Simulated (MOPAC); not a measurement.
# MNDOD(3 orbitals) (active occupied 2, ci PECI, root 1) run of C3H6OSi (SMILES C[SiH]1C=CO1)

Aim: the excited states of C3H6OSi. 

The results are computed with MOPAC 23.2.5.

4 further runs of the same task are left out: 4 set aside as unsound or not needed.

**1. The system as given**

C3H6OSi: 11 atoms, total charge 0, spin state singlet. SMILES: `C[SiH]1C=CO1`.

Bond lengths: C1–Si2 1.825 Å, Si2–C3 1.780 Å, C3–C4 1.360 Å, Si2–O5 1.658 Å, C4–O5 1.303 Å, C1–H6 1.095 Å, C1–H7 1.095 Å, C1–H8 1.094 Å, Si2–H9 1.485 Å, C3–H10 1.082 Å, C4–H11 1.098 Å. Some angles: C1–Si2–C3 115.8°, C1–Si2–O5 118.9°, C3–Si2–O5 74.3°, Si2–C3–C4 87.9°, C3–C4–O5 102.6°, Si2–O5–C4 95.2°, C1–Si2–H9 113.7°, C3–Si2–H9 112.1°, O5–Si2–H9 116.2°, Si2–C1–H6 111.5°.

**2. The excited states at MNDOD(3 orbitals) (active occupied 2, ci PECI, root 1)**

Input file input.mop:

```
MNDOD 1SCF MECI C.I.=(3,2) PECI THREADS=1 AUX(PRECISION=6)


C    0.000000  1    0.000000  1    0.000000  1     0   0   0
Si   1.825275  1    0.000000  1    0.000000  1     1   0   0
C    1.780181  1  115.780173  1    0.000000  1     2   1   0
C    1.359602  1   87.897088  1  114.902526  1     3   2   1
O    1.303204  1  102.583631  1    0.001145  1     4   3   2
H    1.094556  1  111.549279  1   80.118169  1     1   2   3
H    1.094680  1  111.767674  1  320.009574  1     1   2   3
H    1.094436  1  111.464173  1  200.045609  1     1   2   3
H    1.484645  1  113.735024  1  228.019528  1     2   1   3
H    1.081716  1  137.779932  1  295.269431  1     3   2   1
H    1.097788  1  127.646074  1  180.208305  1     4   3   2
```

Run with:

```bash
$ obabel -:"C[SiH]1C=CO1" --gen3d -omopin -xk "MNDOD 1SCF MECI C.I.=(3,2) PECI THREADS=1 AUX(PRECISION=6)" -O input.mop
$ mopac input.mop
```

input.out:

```text
MOPAC v23.2.5
MNDOD CALCULATION RESULTS
[...]
           Empirical Formula: C3 H6 O Si  =    11 atoms
      MOLECULAR POINT GROUP   :   C1
[...]
     SCF FIELD WAS ACHIEVED
[...]
          FINAL HEAT OF FORMATION =         -5.70806 KCAL/MOL =     -23.88254 KJ/MOL
          COSMO AREA              =        121.23 SQUARE ANGSTROMS
          COSMO VOLUME            =        112.21 CUBIC ANGSTROMS
          IONIZATION POTENTIAL    =          9.621042 EV          STATE:   1 SINGLET A
          HOMO LUMO ENERGIES (EV) =         -9.621  0.628
          NO. OF FILLED LEVELS    =         14
          MOLECULAR WEIGHT        =         86.1653         POINT GROUP:  C1
[...]
                             CARTESIAN COORDINATES
   1    C        0.000000000     0.000000000     0.000000000
   2   Si        1.825275000     0.000000000     0.000000000
   3    C        2.599510468     1.602998388     0.000000000
   4    C        3.092979827     1.309252268     1.232363099
   5    O        2.625552550     0.111911843     1.447370802
   6    H       -0.402031869     0.174714168    -1.002944751
   7    H       -0.405955433     0.778888399     0.653343211
   8    H       -0.400475327    -0.956830429     0.349120610
   9    H        2.422855646    -0.909050282    -1.010294874
  10    H        2.668509687     2.459303547    -0.657335597
  11    H        3.723641492     1.941972265     1.870383289
           Empirical Formula: C3 H6 O Si  =    11 atoms
[...]
              NET ATOMIC CHARGES AND DIPOLE CONTRIBUTIONS
  ATOM NO.   TYPE          CHARGE      No. of ELECS.   s-Pop       p-Pop       d-Pop
    1          C          -0.255375        4.2554     1.24363     3.01174
    2         Si           0.875948        3.1241     0.97519     1.72914     0.41973
    3          C          -0.505719        4.5057     1.28569     3.22003
    4          C           0.154923        3.8451     1.19196     2.65311
    5          O          -0.369945        6.3699     1.76685     4.60309
    6          H           0.043822        0.9562     0.95618
    7          H           0.043526        0.9565     0.95647
    8          H           0.031894        0.9681     0.96811
    9          H          -0.240463        1.2405     1.24046
   10          H           0.103043        0.8970     0.89696
   11          H           0.118345        0.8817     0.88166
 DIPOLE           X         Y         Z       TOTAL
 POINT-CHG.    -0.590     0.306     0.229     0.703
 HYBRID        -0.266     0.275     0.035     0.384
 SUM           -0.857     0.580     0.264     1.068
[...]
 * JOB ENDED NORMALLY *
[...]
```

Run time: 0.04 s. Hardware: 1 thread of Arm Neoverse V1, shared host.

The roots found:

```tsv
excited state	energy (eV)	label
1	2.105	triplet
2	4.684	singlet
3	5.481	triplet
4	5.829	singlet
5	7.573	singlet
6	13.226	singlet
```

**3. What came out**

At MNDOD(3 orbitals) (active occupied 2, ci PECI, root 1):

```
                                         quantity          value
                                    dipole moment         1.07 D
                                      HOMO energy       -9.62 eV
                                      LUMO energy        0.63 eV
                                    HOMO–LUMO gap       10.25 eV
                                heat of formation  -5.7 kcal/mol
lowest excitation energy within this active space        2.10 eV
```
